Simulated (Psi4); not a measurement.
**Two attempts at H2KN (SMILES [NH2][K])**

Wanted: a single-point energy of H2KN, SCS-DLPNO-MP2/6-31+G* (DKH2, density fitting, density fitting for correlation, Cartesian functions, pno convergence loose).

The calculation is run with Psi4 1.11.

**1. Starting point**

H2KN: 4 atoms, total charge 0, spin state singlet. SMILES: `[NH2][K]`. Geometry: relaxed at PBE0-D4/def2-TZVP.

Bond lengths: N1–K2 2.387 Å, N1–H3 1.018 Å, N1–H4 1.018 Å. Angles: K2–N1–H3 128.4°, K2–N1–H4 128.4°, H3–N1–H4 103.1°.

**2. Try one**

File job.json:

```json
{
 "schema_name": "qcschema_input",
 "schema_version": 1,
 "molecule": {
  "schema_name": "qcschema_molecule",
  "schema_version": 2,
  "symbols": ["N", "K", "H", "H"],
  "geometry": [-0.2189, 0.0355, -0.1531, 1.7623, -0.3944, 1.1071, -1.1487, -0.3577, -0.0237, -0.3393, 0.6564, -0.9506],
  "molecular_charge": 0,
  "molecular_multiplicity": 1,
  "fix_symmetry": "c1",
  "fix_com": true,
  "fix_orientation": true
 },
 "driver": "energy",
 "model": {
  "method": "scs-dlpno-mp2",
  "basis": "6-31+G*"
 },
 "keywords": {
  "scf_type": "df",
  "freeze_core": true,
  "pno_convergence": "loose",
  "maxiter": 60,
  "relativistic": "dkh",
  "dkh_order": 2
 }
}
```

Run with:

```bash
$ psi4 --qcschema job.json -n 1 --memory 1600MB
```

stdout:

```text
Psi4 1.11 release

Relativistic analytic gradients are not implemented yet, re-routing to finite differences.

   => Loading Basis Set <=

    Name: 6-31+G*
    Role: ORBITAL
    Keyword: BASIS

         ---------------------------------------------------------
                                   SCF
                              RHF Reference
                        1 Threads,   1525 MiB Core
         ---------------------------------------------------------

  ==> Geometry <==

    Molecular point group: c1
    Full point group: C1

    Geometry (in Bohr), charge = 0, multiplicity = 1:

[... 102 lines left out ...]
   @DF-RHF iter   1:  -653.95677019456161    3.08640e+00   1.91610e-02 ADIIS/DIIS
[... 4 lines left out ...]
   @DF-RHF iter   6:  -654.48746393287240   -1.56126e-02   6.50962e-04 ADIIS/DIIS
[... 4 lines left out ...]
   @DF-RHF iter  11:  -654.49375680956939   -4.59593e-08   8.71044e-07 DIIS
[... 4 lines left out ...]
  Energy and wave function converged.
[... 34 lines left out ...]
    Two-Electron Energy =                 316.2287117274963748
[... 38 lines left out ...]
  DLPNO convergence set to LOOSE.
[... 22 lines left out ...]
    @Boys    3   1.0148005192769634E+01   2.523613E-04
[... 27 lines left out ...]
    Screened LMO pair energy =  0.000000000000
[... 22 lines left out ...]
    Storing transformed LMO/PAO integrals in sparse format.
    Required memory: 0.000 GiB (0.00 % reduction from dense format)

  ==> Transforming 3-Index Integrals to LMO/PAO basis <==

  ==> Forming Pair Natural Orbitals <==

    Natural Orbitals per Local MO pair:
      Avg:  22 NOs
      Min:  15 NOs
      Max:  29 NOs

    PNO truncation energy = -0.000010447532

  ==> Local MP2 <==

    E_CONVERGENCE = 1.00e-06
    R_CONVERGENCE = 1.00e-06

                     Corr. Energy    Delta E     Max R
  @LMP2 iter   0:  -0.058482046681 -5.848e-02  1.392e-03
  @LMP2 iter   1:  -0.062696723000 -4.215e-03  7.894e-04
  @LMP2 iter   2:  -0.064175848055 -1.479e-03  5.334e-04
[... 8 lines of this table left out ...]
  @LMP2 iter  11:  -0.065548014346 -2.843e-09  5.495e-07

  Total DLPNO-MP2 Correlation Energy:  -0.065558461879
    MP2 Correlation Energy:            -0.065548014346
    LMO Truncation Correction:          0.000000000000
    PNO Truncation Correction:         -0.000010447532

	total time  =          0 seconds =       0.00 minutes

    Psi4 run time: 0:00:01.63
```

The result, in JSON:

```text
{
 "driver": "energy",
 "model": {
  "method": "scs-dlpno-mp2",
  "basis": "6-31+G*"
 },
 "success": true,
 "return_result": -654.5614880678798,
 "properties": {
  "calcinfo_nbasis": 50,
  "calcinfo_nmo": 50,
  "calcinfo_nalpha": 14,
  "calcinfo_nbeta": 14,
  "calcinfo_natom": 4,
  "nuclear_repulsion_energy": 82.26599691515761,
  "return_energy": -654.5614880678798,
  "scf_one_electron_energy": -1052.988465454344,
  "scf_two_electron_energy": 316.2287117274964,
  "scf_dipole_moment": [-1.087086544956346, 0.23593525652581082, -0.6914053492549037],
  "scf_total_energy": -654.4937568116899,
  "scf_iterations": 15,
  "mp2_same_spin_correlation_energy": -0.012625334754714612,
  "mp2_opposite_spin_correlation_energy": -0.052935676059775776,
  "mp2_singles_energy": 0.0,
  "mp2_doubles_energy": -0.0655584618787556,
  "mp2_correlation_energy": -0.0655584618787556,
  "mp2_total_energy": -654.5593152735686
 }
}
```

Run time: 3.6 s. Hardware: 1 thread of Intel Xeon Platinum 8259CL at 2.50GHz (Skylake/Cascade Lake), shared host; peak memory 0.21 GiB.

**3. Reading the log**

The run finished; that doesn't make the result usable.

The fault: the coordinates are read in the wrong unit, so the molecule is scaled by the ratio of bohr to ångström. As the program read them, the closest atoms are 0.54 Å apart, against 1.02 Å in the sound input.

**4. Second attempt**

Changes to job.json since step 2:

```diff
@@ -7,3 +7,3 @@
   "symbols": ["N", "K", "H", "H"],
-  "geometry": [-0.2189, 0.0355, -0.1531, 1.7623, -0.3944, 1.1071, -1.1487, -0.3577, -0.0237, -0.3393, 0.6564, -0.9506],
+  "geometry": [-0.41366105, 0.06708528, -0.28931707, 3.33026435, -0.74530798, 2.09211579, -2.1707284, -0.67595503, -0.04478651, -0.64118407, 1.24041623, -1.79637365],
   "molecular_charge": 0,
@@ -23,3 +23,2 @@
   "pno_convergence": "loose",
-  "maxiter": 60,
   "relativistic": "dkh",
```

Run with:

```bash
$ psi4 --qcschema job.json -n 1 --memory 1600MB
```

stdout:

```text
Psi4 1.11 release

Relativistic analytic gradients are not implemented yet, re-routing to finite differences.

   => Loading Basis Set <=

    Name: 6-31+G*
    Role: ORBITAL
    Keyword: BASIS

         ---------------------------------------------------------
                                   SCF
                              RHF Reference
                        1 Threads,   1525 MiB Core
         ---------------------------------------------------------

  ==> Geometry <==

    Molecular point group: c1
    Full point group: C1

    Geometry (in Bohr), charge = 0, multiplicity = 1:

[... 103 lines left out ...]
   @DF-RHF iter   2:  -656.53764734021672   -8.44624e-02   1.03643e-02 DIIS/ADIIS
[... 4 lines left out ...]
   @DF-RHF iter   7:  -656.66709205005452   -4.83397e-07   2.29532e-06 DIIS
[... 4 lines left out ...]
  Energy and wave function converged.
[... 34 lines left out ...]
    Two-Electron Energy =                 289.8385423003555275
[... 38 lines left out ...]
  DLPNO convergence set to LOOSE.
[... 22 lines left out ...]
    @Boys    3   1.0479779995879229E+01   5.299038E-08
[... 27 lines left out ...]
    Screened LMO pair energy =  0.000000000000
[... 18 lines left out ...]
    Coefficient sparsity in AO -> LMO transform:   0.00 %
    Coefficient sparsity in AO -> PAO transform:   0.00 %
    Coefficient sparsity in combined transforms:   0.00 %

    Storing transformed LMO/PAO integrals in sparse format.
    Required memory: 0.000 GiB (0.00 % reduction from dense format)

  ==> Transforming 3-Index Integrals to LMO/PAO basis <==

  ==> Forming Pair Natural Orbitals <==

    Natural Orbitals per Local MO pair:
      Avg:  22 NOs
      Min:  17 NOs
      Max:  26 NOs

    PNO truncation energy = -0.000006699717

  ==> Local MP2 <==

    E_CONVERGENCE = 1.00e-06
    R_CONVERGENCE = 1.00e-06

                     Corr. Energy    Delta E     Max R
  @LMP2 iter   0:  -0.145357421850 -1.454e-01  4.515e-04
  @LMP2 iter   1:  -0.145832627113 -4.752e-04  5.487e-05
  @LMP2 iter   2:  -0.145839431733 -6.805e-06  8.094e-06
  @LMP2 iter   3:  -0.145839600045 -1.683e-07  8.934e-07

  Total DLPNO-MP2 Correlation Energy:  -0.145846299762
    MP2 Correlation Energy:            -0.145839600045
    LMO Truncation Correction:          0.000000000000
    PNO Truncation Correction:         -0.000006699717

	total time  =          0 seconds =       0.00 minutes

    Psi4 run time: 0:00:01.53
```

The result, in JSON:

```text
{
 "driver": "energy",
 "model": {
  "method": "scs-dlpno-mp2",
  "basis": "6-31+G*"
 },
 "success": true,
 "return_result": -656.8086129236094,
 "properties": {
  "calcinfo_nbasis": 50,
  "calcinfo_nmo": 50,
  "calcinfo_nalpha": 14,
  "calcinfo_nbeta": 14,
  "calcinfo_natom": 4,
  "nuclear_repulsion_energy": 43.53329081388033,
  "return_energy": -656.8086129236094,
  "scf_one_electron_energy": -990.0389252014515,
  "scf_two_electron_energy": 289.8385423003555,
  "scf_dipole_moment": [2.684741281346035, -0.5826883059912547, 1.7077144091074459],
  "scf_total_energy": -656.6670920872157,
  "scf_iterations": 11,
  "mp2_same_spin_correlation_energy": -0.0386504185652568,
  "mp2_opposite_spin_correlation_energy": -0.10719780294891186,
  "mp2_singles_energy": 0.0,
  "mp2_doubles_energy": -0.14584629976182248,
  "mp2_correlation_energy": -0.14584629976182248,
  "mp2_total_energy": -656.8129383869775
 }
}
```

Wall time 3.6 s (1 thread of Intel Xeon Platinum 8259CL at 2.50GHz (Skylake/Cascade Lake), shared host); peak memory 0.21 GiB.

**5. Outcome**

Level: SCS-DLPNO-MP2/6-31+G* (DKH2, density fitting, density fitting for correlation, Cartesian functions, pno convergence loose).

```
                                    quantity          value
                                total energy  -656.80861 Eh
         HOMO energy (Hartree–Fock orbitals)       -6.42 eV
         LUMO energy (Hartree–Fock orbitals)       -0.21 eV
       HOMO–LUMO gap (Hartree–Fock orbitals)        6.21 eV
correlation energy (10 core orbitals frozen)     -141.5 mEh
```

What this shows: The first attempt's energy was +61.147 eV off this one.
